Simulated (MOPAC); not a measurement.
**CH4ClInS (SMILES [CH3][In]([SH])[Cl]) at PM3**

Aim: the vertical ionisation energy of CH4ClInS at PM3, from 2 runs. 

Program for the calculation: MOPAC 23.2.5.

8 further runs of the same task are left out: 8 set aside as unsound or not needed.

## Step 1: Starting point

CH4ClInS: 8 atoms, total charge 0, spin state singlet. As SMILES, `[CH3][In]([SH])[Cl]`. The shape was relaxed beforehand at PM3. This is one conformer, not always the lowest.

Bond lengths: C1–In2 2.151 Å, In2–S3 2.356 Å, In2–Cl4 2.323 Å, C1–H5 1.093 Å, C1–H6 1.095 Å, C1–H7 1.095 Å, S3–H8 1.318 Å. Angles: C1–In2–S3 124.3°, C1–In2–Cl4 118.0°, S3–In2–Cl4 117.7°, In2–C1–H5 110.9°, In2–C1–H6 109.8°, In2–C1–H7 110.0°, In2–S3–H8 99.5°, H5–C1–H6 108.8°, H5–C1–H7 108.8°, H6–C1–H7 108.4°.

## Step 2: Vibrational wavenumbers at PM3

The input, ch4clins.mop:

```
SINGLET FORCE CHARGE=0 THERMO(298,398,100) PM3 AUX(PRECISION=6) THREADS=1
frequencies of CH4ClInS
[CH3][In]([SH])[Cl]
C     -0.103265 1     1.491781 1    -0.421629 1
In    -0.098584 1    -0.593123 1     0.108126 1
S      1.698989 1    -1.690325 1     1.164494 1
Cl    -1.987827 1    -1.849623 1    -0.389582 1
H     -1.028448 1     1.760266 1    -0.938412 1
H     -0.012590 1     2.105197 1     0.481362 1
H      0.745217 1     1.713327 1    -1.077602 1
H      1.191868 1    -2.903228 1     1.253059 1
```

Launch:

```bash
$ mopac ch4clins.mop
```

ch4clins.out:

```text
MOPAC v23.2.5
PM3 CALCULATION RESULTS
[...]
           Empirical Formula: C H4 In S Cl  =     8 atoms
      MOLECULAR POINT GROUP   :   Cs
[...]
 DIPOLE           X         Y         Z       TOTAL
 POINT-CHG.    -0.531     1.309     0.002     1.413
 HYBRID         0.695    -0.958     0.003     1.183
 SUM            0.164     0.351     0.005     0.387
          GRADIENT NORM =   0.03706
[...]
          ZERO POINT ENERGY      27.204 KCAL/MOL
[...]
 FREQUENCY            17.21         C 1 -- H 5         +29.5% (999.0%)      0.1%
[...]
 FREQUENCY            61.70         C 1 -- In2         +30.5% (999.0%)      0.2%
[...]
 FREQUENCY          1685.19         S 3 -- H 8         +99.9% (100.0%)     99.2%
[...]
 FREQUENCY          3075.78         C 1 -- H 7         +49.1% ( 72.2%)     95.5%
[...]
 FREQUENCY          3105.99         C 1 -- H 5         +39.9% ( 64.6%)     97.7%
[...]
 FREQUENCY          3178.74         C 1 -- H 5         +62.1% ( 76.3%)     99.1%
[...]
   TEMP. (K)   PARTITION FUNCTION   H.O.F.    ENTHALPY  HEAT CAPACITY ENTROPY
                                   KCAL/MOL   CAL/MOLE    CAL/K/MOL  CAL/K/MOL
 298.00  VIB.     0.6993D+03                  3090.2098    16.7560    23.3862
         ROT.     0.3453D+06                   888.2803     2.9808    28.3222
         INT.     0.2415D+09                  3978.4901    19.7369    51.7084
         TRA.     0.2701D+28                  1480.4672     4.9680    41.7576
         TOT.                      -37.142    5458.9573    24.7049    93.4660
 298.00  VIB.     0.6993D+03                  3090.2098    16.7560    23.3862
         ROT.     0.3453D+06                   888.2803     2.9808    28.3222
[...]
           FORCE CONSTANT IN CARTESIAN COORDINATES (Millidynes/A)
    ATOM   CHEMICAL       X               Y               Z
   NUMBER   SYMBOL  FORCE CONSTANT  FORCE CONSTANT  FORCE CONSTANT
      1       C        4.381551        7.550452        7.332565
      2      In        2.992010        1.427453        0.490944
      3       S        1.543650        1.126919        0.092618
      4      Cl        0.281660        0.819238        0.034298
      5       H        1.160363        4.919843        0.642666
      6       H        1.023652        1.665035        3.810003
      7       H        1.021451        1.660698        3.816541
      8       H        1.512904        0.498851        0.062054
[...]
 * JOB ENDED NORMALLY *
[...]
```

It took 0.1 s on 1 thread of Intel Xeon Platinum 8375C at 2.90GHz (Ice Lake), shared host.

## Step 3: The doublet cation: a single-point energy at PM3

ch4clins.mop, as its differences from that of step 2:

```diff
@@ -1,4 +1,4 @@
-SINGLET FORCE CHARGE=0 THERMO(298,398,100) PM3 AUX(PRECISION=6) THREADS=1
-frequencies of CH4ClInS
-[CH3][In]([SH])[Cl]
+DISP UHF 1SCF CHARGE=1 PM3 AUX(PRECISION=6) T=10M THREADS=1
+CH4ClInS
+
 C     -0.103265 1     1.491781 1    -0.421629 1
```

Launch:

```bash
$ mopac ch4clins.mop
```

ch4clins.out, shortened:

```text
MOPAC v23.2.5
PM3 CALCULATION RESULTS
[...]
           Empirical Formula: C H4 In S Cl  =     8 atoms
      MOLECULAR POINT GROUP   :   Cs
[...]
     SCF FIELD WAS ACHIEVED
[...]
                              SUM =        187.19852 KCAL/MOL = FINAL HEAT OF FORMATION
          TOTAL ENERGY            =       -729.12878 EV
          ELECTRONIC ENERGY       =      -1737.28299 EV
          CORE-CORE REPULSION     =       1008.15422 EV
          COSMO AREA              =        142.94 SQUARE ANGSTROMS
          COSMO VOLUME            =        132.14 CUBIC ANGSTROMS
          IONIZATION POTENTIAL    =         14.794366 EV
          ALPHA SOMO LUMO (EV)    =        -14.905 -8.256
          BETA  SOMO LUMO (EV)    =        -14.794 -9.276
          NO. OF ALPHA ELECTRONS  =         12
          NO. OF BETA  ELECTRONS  =         11
          MOLECULAR WEIGHT        =        198.3756         POINT GROUP:  Cs
[...]
              NET ATOMIC CHARGES AND DIPOLE CONTRIBUTIONS
  ATOM NO.   TYPE          CHARGE      No. of ELECS.   s-Pop       p-Pop
    1          C          -0.113032        4.1130     1.14381     2.96922
    2         In          -0.100699        3.1007     1.23700     1.86370
    3          S           0.612398        5.3876     1.85995     3.52766
    4         Cl           0.239671        6.7603     1.96972     4.79060
    5          H           0.105074        0.8949     0.89493
    6          H           0.098096        0.9019     0.90190
    7          H           0.097156        0.9028     0.90284
    8          H           0.061336        0.9387     0.93866
 DIPOLE           X         Y         Z       TOTAL
 POINT-CHG.     3.657    -1.750     2.032     4.535
 HYBRID        -0.615    -0.956    -0.022     1.137
 SUM            3.042    -2.706     2.011     4.540
[...]
                    (S**2)  =    0.849102
[...]
 * JOB ENDED NORMALLY *
[...]
```

It took 0.04 s on 1 thread of Intel Xeon Platinum 8375C at 2.90GHz (Ice Lake), shared host.

## Step 4: Summary of results

At PM3:

| quantity | value |
| --- | --- |
| run 2, PM3: heat of formation | -37.1 kcal/mol |
| run 2, PM3: lowest harmonic wavenumber | 17 cm⁻¹ |
| run 2, PM3: highest harmonic wavenumber | 3179 cm⁻¹ |
| run 2, PM3: zero-point energy | 113.8 kJ/mol |
| doublet cation: total energy | -26.79499 Eh |
| doublet cation: HOMO energy (over α and β) | -14.79 eV |
| doublet cation: LUMO energy (over α and β) | -9.28 eV |
| doublet cation: heat of formation | 187.2 kcal/mol |
| doublet cation: ⟨S²⟩ | 0.849 |
| vertical ionisation energy (to the doublet cation) | 9.728 eV |

The vertical ionisation energy comes to 9.73 eV (939 kJ/mol). All 18 modes (run 2, PM3) are real, though the softest (17 cm⁻¹) is within numerical noise.
